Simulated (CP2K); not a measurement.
# CH3BF3Ge+ (SMILES [CH3][Ge+]([F])[B](F)F) at PM3

What is the energy difference between two shapes of CH3BF3Ge+ at PM3? 

The results are computed with CP2K 2026.2.

1 further run of the same task is left out (set aside as unsound or not needed).

### 1 The system as given

CH3BF3Ge+: 9 atoms, total charge +1, spin state singlet. SMILES: `[CH3][Ge+]([F])[B](F)F`. Geometry: a GFN2-xTB relaxation, a rough one for these elements and not checked as a minimum.

Bond lengths: C1–Ge2 2.003 Å, Ge2–F3 1.729 Å, Ge2–B4 2.228 Å, B4–F5 1.274 Å, B4–F6 1.276 Å, C1–H7 1.092 Å, C1–H8 1.097 Å, C1–H9 1.097 Å. Some angles: C1–Ge2–F3 103.8°, C1–Ge2–B4 154.9°, F3–Ge2–B4 101.3°, Ge2–B4–F5 115.3°, Ge2–B4–F6 119.5°, F5–B4–F6 125.2°, Ge2–C1–H7 111.8°, Ge2–C1–H8 107.1°, Ge2–C1–H9 107.2°, H7–C1–H8 110.9°.

### 2 Energy and forces at PM3

run.inp reads:

```
&GLOBAL
   PROJECT run
   RUN_TYPE ENERGY_FORCE
   PRINT_LEVEL MEDIUM
&END GLOBAL
&FORCE_EVAL
   METHOD Quickstep
   &DFT
      CHARGE 1
      &QS
         METHOD PM3
         EPS_DEFAULT 1.0E-10
         &SE
            &COULOMB
               CUTOFF [angstrom] 50
               RC_RANGE [angstrom] 0
            &END COULOMB
            &EXCHANGE
               CUTOFF [angstrom] 50
               RC_RANGE [angstrom] 0
            &END EXCHANGE
         &END SE
      &END QS
      ! no periodic images
      &POISSON
         PERIODIC NONE
         POISSON_SOLVER ANALYTIC
      &END POISSON
      &SCF
         SCF_GUESS ATOMIC
         EPS_SCF 1.0E-07
         MAX_SCF 100
         ADDED_MOS 4
         &DIAGONALIZATION
            ALGORITHM STANDARD
         &END DIAGONALIZATION
         &MIXING
            METHOD DIRECT_P_MIXING
            ALPHA 0.4
         &END MIXING
      &END SCF
      &PRINT
         &MOMENTS
            PERIODIC F
            REFERENCE COM
            MAX_MOMENT 1
         &END MOMENTS
         &MO ON
            ENERGIES T
            OCCUPATION_NUMBERS T
            NDIGITS 6
            &EACH
               QS_SCF 0
            &END EACH
            ADD_LAST NUMERIC
         &END MO
         &HIRSHFELD OFF
         &END HIRSHFELD
      &END PRINT
   &END DFT
   ! atoms, cell and kinds
   &SUBSYS
      &CELL
         ABC 21.3 19.4 17.8
         PERIODIC NONE
      &END CELL
      &COORD
         C      8.412375     9.252055     8.874295
         Ge    10.367935     9.687045     8.893445
         F     10.405155    11.415905     8.873895
         B     12.543075     9.203965     8.923215
         F     13.323985    10.209385     8.981105
         F     12.916535     7.984095     8.881315
         H      8.236655     8.175745     8.819035
         H      7.976015     9.765325     8.008895
         H      7.977775     9.668635     9.791105
      &END COORD
   &END SUBSYS
   &PRINT
      &FORCES ON
      &END FORCES
   &END PRINT
&END FORCE_EVAL
```

Run with:

```sh
OMP_NUM_THREADS=1 cp2k.psmp run.inp > run.out
```

Log:

```text
CP2K| version string:                                       CP2K version 2026.2
[...]
 GLOBAL| Method name                                                        CP2K
[...]
 GLOBAL| Run type                                                   ENERGY_FORCE
[...]
                             - Atoms:                                          9
[...]
                             - Spherical basis functions:                     27
[...]
 Number of electrons:                                                         34
[...]
     1 P_Mix/Diag. 0.40E+00    0.0     0.83291576       -54.2824996095 -5.43E+01
[...]
    26 DIIS/Diag.  0.46E-07    0.0     0.00000008       -59.7566123222 -1.35E-13
  *** SCF run converged in    26 steps ***
  Core-core repulsion energy [eV]:                           2307.92119119217432
  Core Hamiltonian energy [eV]:                             -2764.00931937493124
  Two-electron integral energy [eV]:                        -2339.94397536784845
  Electronic energy [eV]:                                   -3933.98130705885524
  Total energy [eV]:                                        -1626.06011586668092
  Atomic reference energy [eV]:                              1625.53842002008400
  Heat of formation [kcal/mol]:                               -12.03059297733451
[...]
 SE_DIPOLE| Moment [Debye]          1.40262854       2.37179510      -0.02213292
 SE_DIPOLE| Derivative [a.u.]       0.00000000       0.00000000       0.00000000
 ENERGY| Total FORCE_EVAL ( QS ) energy [hartree]            -59.756612322195423
 FORCES| Atomic forces [hartree/bohr]
 FORCES|   Atom     x               y               z               |f|
 FORCES|      1  2.45504535E-02  2.79924637E-03  3.24237742E-04   2.47116506E-02
 FORCES|      2 -1.67772922E-02  1.39995390E-02 -3.27871407E-04   2.18534236E-02
 FORCES|      3 -1.20267709E-03 -1.10951234E-02  1.14976584E-04   1.11607085E-02
 FORCES|      4 -5.50905769E-02  2.21447309E-03 -7.57883113E-04   5.51402751E-02
 FORCES|      5  2.89386756E-02  3.18195622E-02  1.91420194E-03   4.30534047E-02
 FORCES|      6  1.86772959E-02 -3.88030858E-02 -1.23849167E-03   4.30819534E-02
 FORCES|      7 -6.30620917E-05  3.66602110E-03  1.08196910E-04   3.66815950E-03
 FORCES|      8  4.37224745E-04 -2.53691373E-03  2.44195708E-03   3.54827439E-03
 FORCES|      9  5.29958463E-04 -2.06371885E-03 -2.57932407E-03   3.34554990E-03
 FORCES| Sum     7.35522754E-16  6.10622664E-16  1.30537942E-16
 FORCES| Total atomic force                                       9.64828437E-16
[...]
```

Wall time 1.2 s (1 thread of Intel Xeon Platinum 8488C (Sapphire Rapids), shared host); peak memory 0.19 GiB.

### 3 The distorted shape at the same level

calc.inp reads:

```
&GLOBAL
  PROJECT_NAME calc
  RUN_TYPE ENERGY_FORCE
  PRINT_LEVEL MEDIUM
&END GLOBAL
&FORCE_EVAL
  METHOD Quickstep
  &DFT
    CHARGE 1
    MULTIPLICITY 1
    ! Quickstep
    &QS
      METHOD PM3
      EPS_DEFAULT 1.0E-10
      &SE
        &COULOMB
          CUTOFF [angstrom] 50
          RC_RANGE [angstrom] 0
        &END COULOMB
        &EXCHANGE
          CUTOFF [angstrom] 50
          RC_RANGE [angstrom] 0
        &END EXCHANGE
      &END SE
    &END QS
    ! no periodic images
    &POISSON
      PERIODIC NONE
      POISSON_SOLVER ANALYTIC
    &END POISSON
    &SCF
      SCF_GUESS ATOMIC
      EPS_SCF 1.0E-07
      MAX_SCF 100
      ADDED_MOS 4
      &DIAGONALIZATION
        ALGORITHM STANDARD
      &END DIAGONALIZATION
      &MIXING
        METHOD DIRECT_P_MIXING
        ALPHA 0.4
      &END MIXING
    &END SCF
    &PRINT
      &MOMENTS
        PERIODIC F
        REFERENCE COM
        MAX_MOMENT 1
      &END MOMENTS
      &MO ON
        ENERGIES T
        OCCUPATION_NUMBERS T
        NDIGITS 6
        &EACH
          QS_SCF 0
        &END EACH
        ADD_LAST NUMERIC
      &END MO
      &HIRSHFELD OFF
      &END HIRSHFELD
    &END PRINT
  &END DFT
  ! structure
  &SUBSYS
    &CELL
      ABC [angstrom] 21.2 19.5 17.7
      PERIODIC NONE
    &END CELL
    &COORD
      C      8.497529     9.412906     8.881924
      Ge    10.477620     9.728123     8.821118
      F     10.368848    11.523913     8.922570
      B     12.466138     9.221995     8.946072
      F     13.210649    10.282585     8.963660
      F     12.751460     7.976087     8.839868
      H      8.230335     8.270732     8.846790
      H      7.989350     9.846592     7.998966
      H      7.989700     9.824157     9.701034
    &END COORD
  &END SUBSYS
  ! extra output
  &PRINT
    &FORCES ON
    &END FORCES
  &END PRINT
&END FORCE_EVAL
```

Run with:

```sh
OMP_NUM_THREADS=1 cp2k.psmp -i calc.inp > calc.out 2>&1
```

Log:

```text
CP2K| version string:                                       CP2K version 2026.2
[...]
 GLOBAL| Method name                                                        CP2K
[...]
 GLOBAL| Run type                                                   ENERGY_FORCE
[...]
                             - Atoms:                                          9
[...]
                             - Spherical basis functions:                     27
[...]
 Number of electrons:                                                         34
[...]
     1 P_Mix/Diag. 0.40E+00    0.0     0.84373733       -54.3316991936 -5.43E+01
[...]
    26 DIIS/Diag.  0.57E-07    0.0     0.00000009       -59.7431368947 -1.35E-13
  *** SCF run converged in    26 steps ***
  Core-core repulsion energy [eV]:                           2324.36936730999878
  Core Hamiltonian energy [eV]:                             -2764.17171098981134
  Two-electron integral energy [eV]:                        -2371.78217431313124
  Electronic energy [eV]:                                   -3950.06279814637674
  Total energy [eV]:                                        -1625.69343083637796
  Atomic reference energy [eV]:                              1625.53842002008400
  Heat of formation [kcal/mol]:                                -3.57463462682489
[...]
 SE_DIPOLE| Moment [Debye]          0.90004418       2.92109586       0.16565811
 SE_DIPOLE| Derivative [a.u.]       0.00000000       0.00000000       0.00000000
 ENERGY| Total FORCE_EVAL ( QS ) energy [hartree]            -59.743136894696562
 FORCES| Atomic forces [hartree/bohr]
 FORCES|   Atom     x               y               z               |f|
 FORCES|      1  1.43785668E-02 -5.96799663E-02 -3.87751526E-02   7.26082228E-02
 FORCES|      2 -4.10617784E-02  5.93739481E-02  1.17818516E-02   7.31447017E-02
 FORCES|      3  1.00203225E-02 -4.89668171E-02 -4.20508442E-03   5.01581377E-02
 FORCES|      4 -3.73387193E-02  1.69815235E-02 -4.08018933E-03   4.12213543E-02
 FORCES|      5  1.52400600E-02  6.32938516E-03  1.53201512E-03   1.65730991E-02
 FORCES|      6  1.91845188E-02 -2.75901334E-02 -6.26880103E-04   3.36103288E-02
 FORCES|      7  1.34614830E-02  4.07888251E-02  2.40729540E-03   4.30201680E-02
 FORCES|      8  1.08925522E-02 -1.22830090E-03  1.47115423E-03   1.10598694E-02
 FORCES|      9 -4.77700550E-03  1.39915358E-02  3.04949901E-02   3.38899288E-02
 FORCES| Sum    -1.11022302E-16  2.35922393E-16 -2.77555756E-17
 FORCES| Total atomic force                                       2.62213079E-16
[...]
```

Run time: 1.2 s. Hardware: 1 thread of Intel Xeon Platinum 8488C (Sapphire Rapids), shared host; peak memory 0.19 GiB.

### 4 Outcome

Level: PM3.

```
                                                  quantity           value
                                 first shape: total energy    -59.75661 Eh
                                  first shape: HOMO energy       -15.57 eV
                                  first shape: LUMO energy        -7.02 eV
                                first shape: HOMO–LUMO gap         8.56 eV
    first shape: heat of formation at this unrelaxed shape  -12.0 kcal/mol
                     first shape: largest force on an atom      2.835 eV/Å
                             distorted shape: total energy    -59.74314 Eh
                              distorted shape: HOMO energy       -15.90 eV
                              distorted shape: LUMO energy        -7.31 eV
                            distorted shape: HOMO–LUMO gap         8.59 eV
distorted shape: heat of formation at this unrelaxed shape   -3.6 kcal/mol
                 distorted shape: largest force on an atom      3.761 eV/Å
                    energy change with the atoms displaced        0.367 eV
```

With the atoms displaced the energy rises by 0.37 eV (35.4 kJ/mol). The first shape isn't relaxed at this level, so the change isn't measured from a minimum. The largest force (first shape) is 2.84 eV/Å: the shape isn't a stationary point for this species at this level.
